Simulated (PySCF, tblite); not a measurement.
**C₆H₃ClFN₃: geometry, infrared bands and NMR shifts**

Aim: predict the infrared bands and NMR shifts of C₆H₃ClFN₃ (`Fc1cccc2c(Cl)nnn12`).

The runs use tblite 0.8.0 and PySCF 2.14.0, with density-fitted response routines of our own; the level of theory stands in each step. All values are computed, except where a source is named. Atoms count from 0, in the outputs and in this text.

## 1. The starting structure

14 atoms, charge 0, multiplicity 1; geometry from: force field or distance geometry start.

Bonds of the start (Å): F0–C1 1.35, C1–C2 1.33, C2–C3 1.46, C3–C4 1.35, C4–C5 1.42, C5–C6 1.38, C6–Cl7 1.70, C6–N8 1.37, N8–N9 1.34, N9–N10 1.36, N10–C1 1.40, N10–C5 1.40, C2–H11 1.10, C3–H12 1.09, C4–H13 1.09.

## 2. Optimising the geometry with GFN2-xTB

Job settings and geometry (Å):

```
{"job": {"kind": "relax", "xc": "GFN2-xTB", "basis": "xTB"}, "charge": 0, "multiplicity": 1}
F     -1.841500    -2.293000    -0.056900
C     -1.216800    -1.097000    -0.021100
C     -1.909000     0.032300     0.102400
C     -1.212000     1.313600     0.137000
C      0.131900     1.365100     0.087900
C      0.875600     0.160000    -0.039200
C      2.205300    -0.193400    -0.131500
Cl     3.561900     0.837700    -0.125700
N      2.307400    -1.559100    -0.220200
N      1.073900    -2.069300    -0.187500
N      0.181400    -1.052400    -0.081400
H     -3.004400     0.020600     0.155500
H     -1.809800     2.213700     0.245200
H      0.655500     2.320700     0.113500
```

Started as:

```
$ OMP_NUM_THREADS=1 python probes_run.py task.json out
```

This one command runs all jobs of the session in turn.

**Question.** This job is followed by: GFN2-xTB harmonic vibrations, gas phase; GIAO PBE0/pcSseg-1 NMR shielding, non-relativistic, gas phase. What will the session give for the following? strongest single infrared mode (GFN2-xTB); zero-point energy (GFN2-xTB); 13C shifts against TMS (PBE0/pcSseg-1); 1H shifts against TMS (PBE0/pcSseg-1); 19F shifts against CFCl3 (PBE0/pcSseg-1); 35Cl shifts against HCl (PBE0/pcSseg-1); 15N shifts against NH3 (PBE0/pcSseg-1); surface potential, least and greatest.

**Answer**, as computed:

```
                                 quantity                                         value
strongest single infrared mode (GFN2-xTB)                          1507 cm⁻¹, 79 km/mol
             zero-point energy (GFN2-xTB)                                 53.4 kcal/mol
   13C shifts against TMS (PBE0/pcSseg-1)  158.7, 140.9, 137.4, 130.8, 118.9, 102.1 ppm
    1H shifts against TMS (PBE0/pcSseg-1)                          7.83, 7.48, 6.89 ppm
 19F shifts against CFCl3 (PBE0/pcSseg-1)                                    -111.7 ppm
  35Cl shifts against HCl (PBE0/pcSseg-1)                                       143 ppm
   15N shifts against NH3 (PBE0/pcSseg-1)                       389.3, 356.8, 272.5 ppm
    surface potential, least and greatest                            -1.67 V and 1.58 V
```

What this shows: Over 20 steps the energy fell by 0.278 eV; of the close pairs, N8–N9 changed most, 1.335 to 1.284 Å. All 36 modes are real, so the xTB geometry is a minimum. The strongest single mode, at 1507 cm⁻¹, is carried by C1, C2, C5, C4. GFN2-xTB is a fitted tight-binding method: band positions and strengths are rough. Its intensities can rank the bands wrongly. At PBE0/pcSseg-1: Shielding is most anisotropic at N8 (span 545 ppm, paramagnetic term -447 ppm). NICS(1)zz of -22 ppm above the planar ring from C1 marks a diatropic (aromatic) ring current. NICS(1)zz of -38 ppm above the planar ring from C5 marks a diatropic (aromatic) ring current. At PBE0/pcSseg-1, counted by nearest atom on the grid, the HOMO lies on C6 19 %; N9 18 %, the LUMO on C1, C4 about 21 % each; C3 16 %.

Wall-clock times with 14 atoms in the input: PBE0/pcSseg-1 NMR shielding in PySCF, 31 s, on one thread of AMD EPYC 9R14. The times give a sense of scale. The hosts were shared, so the times are rough.
